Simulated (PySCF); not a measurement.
# C4H6BF: core binding energies at several levels of theory, part 2 of 4

PySCF 2.14.0. Atoms count from 0. Earlier steps stand in the parts before.

## 5. Core holes by ΔSCF: PBE, X2C

Job settings and geometry (Å):

```
{"job": {"kind": "xps", "xc": "PBE"}, "charge": 0, "multiplicity": 1}
B      2.116529     0.108368     0.172544
C      0.599684     0.055274     0.057296
C     -0.388344     0.935156     0.357796
F     -0.378174     2.148314     0.845205
C     -1.556105     0.108147    -0.045697
C     -0.465480    -0.943614    -0.412833
H      2.643800     1.097270     0.627084
H      2.803872    -0.822412    -0.181937
H     -2.244335    -0.171539     0.768138
H     -2.146182     0.505849    -0.887295
H     -0.427086    -1.193982    -1.483935
H     -0.521818    -1.874566     0.171225
```

With the program's defaults for keys left out, this is: delta-SCF UKS PBE, pcX-2 on the ionised atom, pcseg-1 elsewhere, spin-free X2C.

Output:

```text
ground state, core basis on atom 0 (B), 145 functions
  cycle   1  E = -280.33511646  |g| = 5.58e-01
  cycle   2  E = -280.02850490  |g| = 1.18e+00
  cycle   3  E = -280.39683584  |g| = 2.98e-01
  cycle   4  E = -280.41885444  |g| = 6.68e-02
  cycle   5  E = -280.41966872  |g| = 2.77e-02
  cycle   6  E = -280.41983986  |g| = 7.95e-03
  cycle   7  E = -280.41985067  |g| = 3.32e-03
  cycle   8  E = -280.41985484  |g| = 3.68e-04
  E(ground) = -280.41952226 Eh
hole in B 1s of atom 0
  cycle   1  E = -272.84301485  |g| = 1.17e+00
  cycle   2  E = -271.27877572  |g| = 1.93e+00
  cycle   3  E = -273.08294868  |g| = 5.27e-01
  cycle   4  E = -273.11384415  |g| = 5.06e-01
  cycle   5  E = -273.27337395  |g| = 9.70e-02
  cycle   6  E = -273.27671262  |g| = 6.31e-02
  cycle   7  E = -273.27859863  |g| = 2.19e-02
  cycle   8  E = -273.27881913  |g| = 1.43e-02
  cycle   9  E = -273.27897573  |g| = 6.38e-03
  cycle  10  E = -273.27904979  |g| = 2.19e-03
  cycle  11  E = -273.27905560  |g| = 1.72e-03
  cycle  12  E = -273.27905778  |g| = 6.22e-04
  cycle  13  E = -273.27905732  |g| = 6.88e-05
  E(ion) = -273.27872990 Eh   <S^2> = 0.8975   hole on atom = 1.000   binding energy = 194.311 eV
ground state, core basis on atom 1 (C), 145 functions
  cycle   1  E = -280.42912017  |g| = 7.42e-02
  cycle   2  E = -280.42883217  |g| = 3.97e-02
  cycle   3  E = -280.42836762  |g| = 5.80e-02
  cycle   4  E = -280.42917701  |g| = 1.57e-02
  cycle   5  E = -280.42924200  |g| = 2.06e-03
  cycle   6  E = -280.42924297  |g| = 6.65e-04
  cycle   7  E = -280.42924398  |g| = 1.17e-04
  E(ground) = -280.42890677 Eh
hole in C 1s of atom 1
  cycle   1  E = -269.22433024  |g| = 1.54e+00
  cycle   2  E = -267.79017266  |g| = 2.32e+00
  cycle   3  E = -269.66758702  |g| = 5.66e-01
  cycle   4  E = -269.71631880  |g| = 4.77e-01
  cycle   5  E = -269.79133290  |g| = 1.20e-01
  cycle   6  E = -269.79671004  |g| = 4.08e-02
  cycle   7  E = -269.79753266  |g| = 9.68e-03
  cycle   8  E = -269.79757213  |g| = 5.13e-03
  cycle   9  E = -269.79758458  |g| = 9.12e-04
  cycle  10  E = -269.79758519  |g| = 2.59e-04
  E(ion) = -269.79732627 Eh   <S^2> = 0.7660   hole on atom = 1.000   binding energy = 289.300 eV
ground state, core basis on atom 2 (C), 145 functions
  cycle   1  E = -280.43320505  |g| = 8.09e-02
  cycle   2  E = -280.43153392  |g| = 8.87e-02
  cycle   3  E = -280.43223253  |g| = 6.71e-02
  cycle   4  E = -280.43338633  |g| = 2.40e-02
  cycle   5  E = -280.43351135  |g| = 2.19e-03
  cycle   6  E = -280.43351411  |g| = 5.72e-04
  cycle   7  E = -280.43351304  |g| = 1.53e-04
  E(ground) = -280.43332689 Eh
hole in C 1s of atom 2
  cycle   1  E = -269.11978435  |g| = 1.53e+00
  cycle   2  E = -264.44163933  |g| = 3.10e+00
  cycle   3  E = -268.05063986  |g| = 1.73e+00
  cycle   4  E = -269.56269366  |g| = 6.05e-01
  cycle   5  E = -269.67732042  |g| = 1.91e-01
  cycle   6  E = -269.69287005  |g| = 6.56e-02
  cycle   7  E = -269.69511794  |g| = 2.23e-02
  cycle   8  E = -269.69534169  |g| = 7.67e-03
  cycle   9  E = -269.69537291  |g| = 3.50e-03
  cycle  10  E = -269.69537961  |g| = 1.73e-03
  cycle  11  E = -269.69538172  |g| = 6.68e-04
  cycle  12  E = -269.69538253  |g| = 4.08e-04
  E(ion) = -269.69517613 Eh   <S^2> = 0.7833   hole on atom = 1.000   binding energy = 292.200 eV
ground state, core basis on atom 3 (F), 145 functions
  cycle   1  E = -280.47784603  |g| = 1.41e-01
  cycle   2  E = -280.47637393  |g| = 1.10e-01
  cycle   3  E = -280.47651686  |g| = 1.04e-01
  cycle   4  E = -280.47810830  |g| = 2.03e-02
  cycle   5  E = -280.47822364  |g| = 2.05e-03
  cycle   6  E = -280.47822621  |g| = 9.16e-04
  cycle   7  E = -280.47822609  |g| = 1.12e-04
  E(ground) = -280.47743748 Eh
hole in F 1s of atom 3
  cycle   1  E = -254.11251886  |g| = 2.62e+00
  cycle   2  E = -252.55642025  |g| = 2.85e+00
  cycle   3  E = -254.22545698  |g| = 1.12e+00
  cycle   4  E = -254.69287226  |g| = 8.00e-01
  cycle   5  E = -255.02527120  |g| = 1.28e-01
  cycle   6  E = -255.02632264  |g| = 1.15e-01
  cycle   7  E = -255.03315563  |g| = 1.49e-02
  cycle   8  E = -255.03325388  |g| = 5.67e-03
  cycle   9  E = -255.03327450  |g| = 1.43e-03
  cycle  10  E = -255.03327526  |g| = 5.42e-04
  cycle  11  E = -255.03327508  |g| = 1.06e-04
  E(ion) = -255.03266205 Eh   <S^2> = 0.7546   hole on atom = 1.000   binding energy = 692.388 eV
ground state, core basis on atom 4 (C), 145 functions
  cycle   1  E = -280.42773837  |g| = 1.00e-01
  cycle   2  E = -280.42488447  |g| = 1.47e-01
  cycle   3  E = -280.42830654  |g| = 3.63e-02
  cycle   4  E = -280.42839926  |g| = 2.37e-02
  cycle   5  E = -280.42855910  |g| = 2.68e-03
  cycle   6  E = -280.42856120  |g| = 7.66e-04
  cycle   7  E = -280.42856015  |g| = 4.73e-05
  E(ground) = -280.42819901 Eh
hole in C 1s of atom 4
  cycle   1  E = -269.19240056  |g| = 1.53e+00
  cycle   2  E = -267.27809701  |g| = 2.49e+00
  cycle   3  E = -269.51323708  |g| = 6.22e-01
  cycle   4  E = -269.50870977  |g| = 6.62e-01
  cycle   5  E = -269.73717014  |g| = 1.78e-01
  cycle   6  E = -269.74766567  |g| = 9.87e-02
  cycle   7  E = -269.75163285  |g| = 2.32e-02
  cycle   8  E = -269.75185095  |g| = 6.47e-03
  cycle   9  E = -269.75186841  |g| = 1.77e-03
  cycle  10  E = -269.75187042  |g| = 3.23e-04
  E(ion) = -269.75150442 Eh   <S^2> = 0.7611   hole on atom = 1.000   binding energy = 290.528 eV
ground state, core basis on atom 5 (C), 145 functions
  cycle   1  E = -280.42832383  |g| = 7.37e-02
  cycle   2  E = -280.42807257  |g| = 3.70e-02
  cycle   3  E = -280.42759347  |g| = 5.51e-02
  cycle   4  E = -280.42834704  |g| = 1.60e-02
  cycle   5  E = -280.42841706  |g| = 6.66e-04
  cycle   6  E = -280.42841674  |g| = 2.80e-04
  E(ground) = -280.42802379 Eh
hole in C 1s of atom 5
  cycle   1  E = -269.20055821  |g| = 1.53e+00
  cycle   2  E = -267.85911588  |g| = 2.25e+00
  cycle   3  E = -269.65625318  |g| = 4.84e-01
  cycle   4  E = -269.64917083  |g| = 5.01e-01
  cycle   5  E = -269.75846849  |g| = 8.95e-02
  cycle   6  E = -269.76218931  |g| = 2.01e-02
  cycle   7  E = -269.76241462  |g| = 7.50e-03
  cycle   8  E = -269.76243930  |g| = 3.72e-03
  cycle   9  E = -269.76244571  |g| = 1.07e-03
  cycle  10  E = -269.76244611  |g| = 2.98e-04
  E(ion) = -269.76208090 Eh   <S^2> = 0.7616   hole on atom = 1.000   binding energy = 290.235 eV
```

Run time: 26 s. Hardware: 1 thread of Arm Neoverse V1, shared host; peak memory 0.55 GiB.

Binding energies by hole, beside the orbital energy of the ground state; the difference holds orbital relaxation and, for a density functional, its self-interaction error:

| hole | stands for | environment | ΔSCF (eV) | −ε (eV) | ⟨S²⟩ |
| --- | --- | --- | --- | --- | --- |
| B1s on B0 | B0 | boron bonded to C, 2 H | 194.31 (doubtful) | 176.8 | 0.898 |
| C1s on C1 | C1 | fully substituted alkene carbon | 289.30 | 269.0 | 0.766 |
| C1s on C2 | C2 | fully substituted alkene carbon bonded to F | 292.20 | 272.0 | 0.783 |
| F1s on F3 | F3 | vinylic fluorine | 692.39 | 661.8 | 0.755 |
| C1s on C4 | C4 | allylic sp3 CH2 | 290.53 | 269.9 | 0.761 |
| C1s on C5 | C5 | allylic sp3 CH2 | 290.24 | 269.6 | 0.762 |

Doubtful: the ion did not converge, its hole moved, or its ⟨S²⟩ is well above 0.75.

## 6. Core holes by ΔSCF: HF, X2C

The job, as its differences from that of step 5:

```diff
@@ -1,2 +1,2 @@
-{"job": {"kind": "xps", "xc": "PBE"}, "charge": 0, "multiplicity": 1}
+{"job": {"kind": "xps", "xc": "HF"}, "charge": 0, "multiplicity": 1}
 B      2.116529     0.108368     0.172544
```

Level: delta-SCF UKS HF, pcX-2 on the ionised atom, pcseg-1 elsewhere, spin-free X2C.

Output:

```text
ground state, core basis on atom 0 (B), 145 functions
  cycle   1  E = -278.98377439  |g| = 5.99e-01
  cycle   2  E = -279.06815951  |g| = 3.40e-01
  cycle   3  E = -279.09254228  |g| = 7.35e-02
  cycle   4  E = -279.09468753  |g| = 1.35e-02
  cycle   5  E = -279.09477854  |g| = 5.16e-03
  cycle   6  E = -279.09479596  |g| = 2.11e-03
  cycle   7  E = -279.09480032  |g| = 7.48e-04
  cycle   8  E = -279.09480095  |g| = 2.13e-04
  E(ground) = -279.09480095 Eh
hole in B 1s of atom 0
  cycle   1  E = -271.49436040  |g| = 1.14e+00
  cycle   2  E = -271.70912016  |g| = 6.35e-01
  cycle   3  E = -271.88785588  |g| = 1.88e-01
  cycle   4  E = -271.90640852  |g| = 4.44e-02
  cycle   5  E = -271.90822659  |g| = 2.13e-02
  cycle   6  E = -271.90949077  |g| = 1.84e-02
  cycle   7  E = -271.91074768  |g| = 1.81e-02
  cycle   8  E = -271.91101062  |g| = 1.82e-02
  cycle   9  E = -271.90538652  |g| = 1.95e-02
  cycle  10  E = -271.90484767  |g| = 1.55e-02
[... 30 cycles left out ...]
  cycle  41  E = -271.90431573  |g| = 2.63e-03
  cycle  42  E = -271.90423679  |g| = 1.51e-03
  cycle  43  E = -271.90421450  |g| = 1.29e-03
  cycle  44  E = -271.90423211  |g| = 1.40e-03
  cycle  45  E = -271.90432073  |g| = 2.68e-03
  cycle  46  E = -271.90422893  |g| = 1.37e-03
  cycle  47  E = -271.90422326  |g| = 1.33e-03
  cycle  48  E = -271.90420832  |g| = 1.29e-03
  cycle  49  E = -271.90404893  |g| = 2.66e-03
  cycle  50  E = -271.90421653  |g| = 1.26e-03
hole again with damping 0.5
  cycle   1  E = -271.49436040  |g| = 1.14e+00
  cycle   2  E = -271.70912016  |g| = 6.35e-01
  cycle   3  E = -271.90275767  |g| = 8.24e-02
  cycle   4  E = -271.90582139  |g| = 4.35e-02
  cycle   5  E = -271.90698293  |g| = 3.01e-02
  cycle   6  E = -271.90845102  |g| = 1.97e-02
  cycle   7  E = -271.90979120  |g| = 1.81e-02
  cycle   8  E = -271.91121997  |g| = 1.83e-02
  cycle   9  E = -271.91051221  |g| = 1.78e-02
  cycle  10  E = -271.90559836  |g| = 1.83e-02
[... 60 cycles left out ...]
  cycle  71  E = -271.90421528  |g| = 1.30e-03
  cycle  72  E = -271.90462334  |g| = 6.57e-03
  cycle  73  E = -271.90439852  |g| = 3.93e-03
  cycle  74  E = -271.90444481  |g| = 4.65e-03
  cycle  75  E = -271.90415300  |g| = 1.53e-03
  cycle  76  E = -271.90427533  |g| = 2.16e-03
  cycle  77  E = -271.90436131  |g| = 3.48e-03
  cycle  78  E = -271.90427548  |g| = 2.07e-03
  cycle  79  E = -271.90428148  |g| = 2.16e-03
  cycle  80  E = -271.90432794  |g| = 2.92e-03
hole again, all orbitals by overlap
  cycle   1  E = -271.49436040  |g| = 1.14e+00
  cycle   2  E = -271.70912016  |g| = 6.35e-01
  cycle   3  E = -271.90275767  |g| = 8.24e-02
  cycle   4  E = -271.90582139  |g| = 4.35e-02
  cycle   5  E = -271.90698293  |g| = 3.01e-02
  cycle   6  E = -271.90845102  |g| = 1.97e-02
  cycle   7  E = -271.90979120  |g| = 1.81e-02
  cycle   8  E = -271.91121997  |g| = 1.83e-02
  cycle   9  E = -271.91051221  |g| = 1.78e-02
  cycle  10  E = -271.90559836  |g| = 1.83e-02
[... 60 cycles left out ...]
  cycle  71  E = -271.90421528  |g| = 1.30e-03
  cycle  72  E = -271.90462334  |g| = 6.57e-03
  cycle  73  E = -271.90439852  |g| = 3.93e-03
  cycle  74  E = -271.90444481  |g| = 4.65e-03
  cycle  75  E = -271.90415300  |g| = 1.53e-03
  cycle  76  E = -271.90427533  |g| = 2.16e-03
  cycle  77  E = -271.90436131  |g| = 3.48e-03
  cycle  78  E = -271.90427548  |g| = 2.07e-03
  cycle  79  E = -271.90428148  |g| = 2.16e-03
  cycle  80  E = -271.90432794  |g| = 2.92e-03
  E(ion) = -271.90432794 Eh   <S^2> = 0.8717   hole on atom = 1.000   binding energy = 195.663 eV
ground state, core basis on atom 1 (C), 145 functions
  cycle   1  E = -279.10862212  |g| = 3.22e-02
  cycle   2  E = -279.10878562  |g| = 6.49e-03
  cycle   3  E = -279.10879799  |g| = 3.36e-03
  cycle   4  E = -279.10880093  |g| = 7.00e-04
  cycle   5  E = -279.10880119  |g| = 2.76e-04
  E(ground) = -279.10880119 Eh
hole in C 1s of atom 1
  cycle   1  E = -267.88911053  |g| = 1.51e+00
  cycle   2  E = -268.18215984  |g| = 9.01e-01
  cycle   3  E = -268.45402555  |g| = 1.37e-01
  cycle   4  E = -268.46240020  |g| = 3.64e-02
  cycle   5  E = -268.46337026  |g| = 1.92e-02
  cycle   6  E = -268.46416868  |g| = 1.21e-02
  cycle   7  E = -268.46464035  |g| = 7.92e-03
  cycle   8  E = -268.46490124  |g| = 5.30e-03
  cycle   9  E = -268.46504732  |g| = 2.44e-03
  cycle  10  E = -268.46508866  |g| = 8.91e-04
  cycle  11  E = -268.46509195  |g| = 3.63e-04
  E(ion) = -268.46509195 Eh   <S^2> = 0.8365   hole on atom = 1.000   binding energy = 289.630 eV
ground state, core basis on atom 2 (C), 145 functions
  cycle   1  E = -279.11411577  |g| = 3.67e-02
  cycle   2  E = -279.11431510  |g| = 1.16e-02
  cycle   3  E = -279.11434225  |g| = 5.43e-03
  cycle   4  E = -279.11434943  |g| = 5.55e-04
  cycle   5  E = -279.11434964  |g| = 1.84e-04
  E(ground) = -279.11434964 Eh
hole in C 1s of atom 2
  cycle   1  E = -267.75904781  |g| = 1.50e+00
  cycle   2  E = -267.98946250  |g| = 1.03e+00
  cycle   3  E = -268.32999551  |g| = 1.58e-01
  cycle   4  E = -268.34329668  |g| = 5.14e-02
  cycle   5  E = -268.34574598  |g| = 3.02e-02
  cycle   6  E = -268.34833460  |g| = 2.36e-02
  cycle   7  E = -268.35109505  |g| = 2.10e-02
  cycle   8  E = -268.35378662  |g| = 1.79e-02
  cycle   9  E = -268.35744054  |g| = 8.70e-03
  cycle  10  E = -268.35759579  |g| = 4.97e-03
  cycle  11  E = -268.35770184  |g| = 2.20e-03
  cycle  12  E = -268.35770716  |g| = 7.90e-04
  cycle  13  E = -268.35770789  |g| = 2.98e-04
  E(ion) = -268.35770789 Eh   <S^2> = 1.2027   hole on atom = 1.000   binding energy = 292.703 eV
ground state, core basis on atom 3 (F), 145 functions
  cycle   1  E = -279.15964142  |g| = 4.14e-02
  cycle   2  E = -279.15977807  |g| = 1.11e-02
  cycle   3  E = -279.15979733  |g| = 5.90e-03
  cycle   4  E = -279.15980317  |g| = 8.28e-04
  cycle   5  E = -279.15980360  |g| = 2.33e-04
  E(ground) = -279.15980360 Eh
hole in F 1s of atom 3
  cycle   1  E = -252.80061715  |g| = 2.56e+00
  cycle   2  E = -253.45700992  |g| = 1.19e+00
  cycle   3  E = -253.70134229  |g| = 1.08e-01
  cycle   4  E = -253.70529874  |g| = 4.73e-02
  cycle   5  E = -253.70633808  |g| = 1.33e-02
  cycle   6  E = -253.70658219  |g| = 6.28e-03
  cycle   7  E = -253.70662856  |g| = 2.61e-03
  cycle   8  E = -253.70664586  |g| = 1.95e-03
  cycle   9  E = -253.70666009  |g| = 1.93e-03
  cycle  10  E = -253.70665467  |g| = 1.91e-03
  cycle  11  E = -253.70658241  |g| = 1.48e-03
  cycle  12  E = -253.70650194  |g| = 5.87e-04
  cycle  13  E = -253.70649723  |g| = 2.63e-04
  E(ion) = -253.70649723 Eh   <S^2> = 0.7698   hole on atom = 1.000   binding energy = 692.620 eV
ground state, core basis on atom 4 (C), 145 functions
  cycle   1  E = -279.10703988  |g| = 6.25e-02
  cycle   2  E = -279.10745249  |g| = 3.74e-02
  cycle   3  E = -279.10766736  |g| = 3.62e-03
  cycle   4  E = -279.10767143  |g| = 7.43e-04
  cycle   5  E = -279.10767171  |g| = 3.14e-04
  E(ground) = -279.10767171 Eh
hole in C 1s of atom 4
  cycle   1  E = -267.84819758  |g| = 1.50e+00
  cycle   2  E = -268.18904792  |g| = 7.99e-01
  cycle   3  E = -268.39880231  |g| = 1.20e-01
  cycle   4  E = -268.40494704  |g| = 3.44e-02
  cycle   5  E = -268.40568132  |g| = 1.72e-02
  cycle   6  E = -268.40620247  |g| = 1.01e-02
  cycle   7  E = -268.40648698  |g| = 4.44e-03
  cycle   8  E = -268.40654681  |g| = 2.98e-03
  cycle   9  E = -268.40658224  |g| = 2.84e-03
  cycle  10  E = -268.40659935  |g| = 2.87e-03
[... 30 cycles left out ...]
  cycle  41  E = -268.40608618  |g| = 8.11e-04
  cycle  42  E = -268.40611628  |g| = 8.97e-04
  cycle  43  E = -268.40596511  |g| = 1.56e-03
  cycle  44  E = -268.40590293  |g| = 2.12e-03
  cycle  45  E = -268.40587085  |g| = 2.39e-03
  cycle  46  E = -268.40588193  |g| = 2.30e-03
  cycle  47  E = -268.40586246  |g| = 2.46e-03
  cycle  48  E = -268.40587909  |g| = 2.32e-03
  cycle  49  E = -268.40585649  |g| = 2.51e-03
  cycle  50  E = -268.40580867  |g| = 2.92e-03
hole again with damping 0.5
  cycle   1  E = -267.84819758  |g| = 1.50e+00
  cycle   2  E = -268.18904792  |g| = 7.99e-01
  cycle   3  E = -268.39820262  |g| = 1.32e-01
  cycle   4  E = -268.40400361  |g| = 4.67e-02
  cycle   5  E = -268.40487305  |g| = 2.95e-02
  cycle   6  E = -268.40568154  |g| = 1.73e-02
  cycle   7  E = -268.40613766  |g| = 1.12e-02
  cycle   8  E = -268.40647978  |g| = 4.54e-03
  cycle   9  E = -268.40655385  |g| = 3.05e-03
  cycle  10  E = -268.40658142  |g| = 2.85e-03
[... 60 cycles left out ...]
  cycle  71  E = -268.40606371  |g| = 9.95e-04
  cycle  72  E = -268.40604114  |g| = 1.09e-03
  cycle  73  E = -268.40605465  |g| = 1.03e-03
  cycle  74  E = -268.40605749  |g| = 1.01e-03
  cycle  75  E = -268.40607276  |g| = 9.51e-04
  cycle  76  E = -268.40609685  |g| = 9.69e-04
  cycle  77  E = -268.40612898  |g| = 1.04e-03
  cycle  78  E = -268.40611960  |g| = 9.89e-04
  cycle  79  E = -268.40606188  |g| = 9.32e-04
  cycle  80  E = -268.40612098  |g| = 9.78e-04
hole again, all orbitals by overlap
  cycle   1  E = -267.84819758  |g| = 1.50e+00
  cycle   2  E = -268.18904792  |g| = 7.99e-01
  cycle   3  E = -268.39820262  |g| = 1.32e-01
  cycle   4  E = -268.40400361  |g| = 4.67e-02
  cycle   5  E = -268.40487305  |g| = 2.95e-02
  cycle   6  E = -268.40568154  |g| = 1.73e-02
  cycle   7  E = -268.40613766  |g| = 1.12e-02
  cycle   8  E = -268.40647978  |g| = 4.54e-03
  cycle   9  E = -268.40655385  |g| = 3.05e-03
  cycle  10  E = -268.40658142  |g| = 2.85e-03
[... 60 cycles left out ...]
  cycle  71  E = -268.40606371  |g| = 9.95e-04
  cycle  72  E = -268.40604114  |g| = 1.09e-03
  cycle  73  E = -268.40605465  |g| = 1.03e-03
  cycle  74  E = -268.40605749  |g| = 1.01e-03
  cycle  75  E = -268.40607276  |g| = 9.51e-04
  cycle  76  E = -268.40609685  |g| = 9.69e-04
  cycle  77  E = -268.40612898  |g| = 1.04e-03
  cycle  78  E = -268.40611960  |g| = 9.89e-04
  cycle  79  E = -268.40606188  |g| = 9.32e-04
  cycle  80  E = -268.40612098  |g| = 9.78e-04
  E(ion) = -268.40612098 Eh   <S^2> = 0.8211   hole on atom = 1.000   binding energy = 291.204 eV
ground state, core basis on atom 5 (C), 145 functions
  cycle   1  E = -279.10727275  |g| = 2.80e-02
  cycle   2  E = -279.10736436  |g| = 5.88e-03
  cycle   3  E = -279.10737161  |g| = 2.93e-03
  cycle   4  E = -279.10737385  |g| = 4.83e-04
  E(ground) = -279.10737385 Eh
hole in C 1s of atom 5
  cycle   1  E = -267.85734922  |g| = 1.50e+00
  cycle   2  E = -268.18766210  |g| = 8.24e-01
  cycle   3  E = -268.41194309  |g| = 1.17e-01
  cycle   4  E = -268.41790180  |g| = 2.65e-02
  cycle   5  E = -268.41853826  |g| = 1.72e-02
  cycle   6  E = -268.41900500  |g| = 1.03e-02
  cycle   7  E = -268.41930283  |g| = 3.68e-03
  cycle   8  E = -268.41934132  |g| = 1.72e-03
  cycle   9  E = -268.41934913  |g| = 1.32e-03
  cycle  10  E = -268.41935583  |g| = 1.22e-03
  cycle  11  E = -268.41936547  |g| = 1.12e-03
  cycle  12  E = -268.41938356  |g| = 9.47e-04
  cycle  13  E = -268.41941165  |g| = 6.27e-04
  cycle  14  E = -268.41942375  |g| = 2.63e-04
  E(ion) = -268.41942375 Eh   <S^2> = 0.8040   hole on atom = 1.000   binding energy = 290.834 eV
```

Run time: 1.9 min. Hardware: 1 thread of Arm Neoverse V1, shared host; peak memory 0.55 GiB.

Diagnosis: The run did not converge. Numbers from the part that failed are no properties of the molecule.

(Part 2 of 4 ends here.)
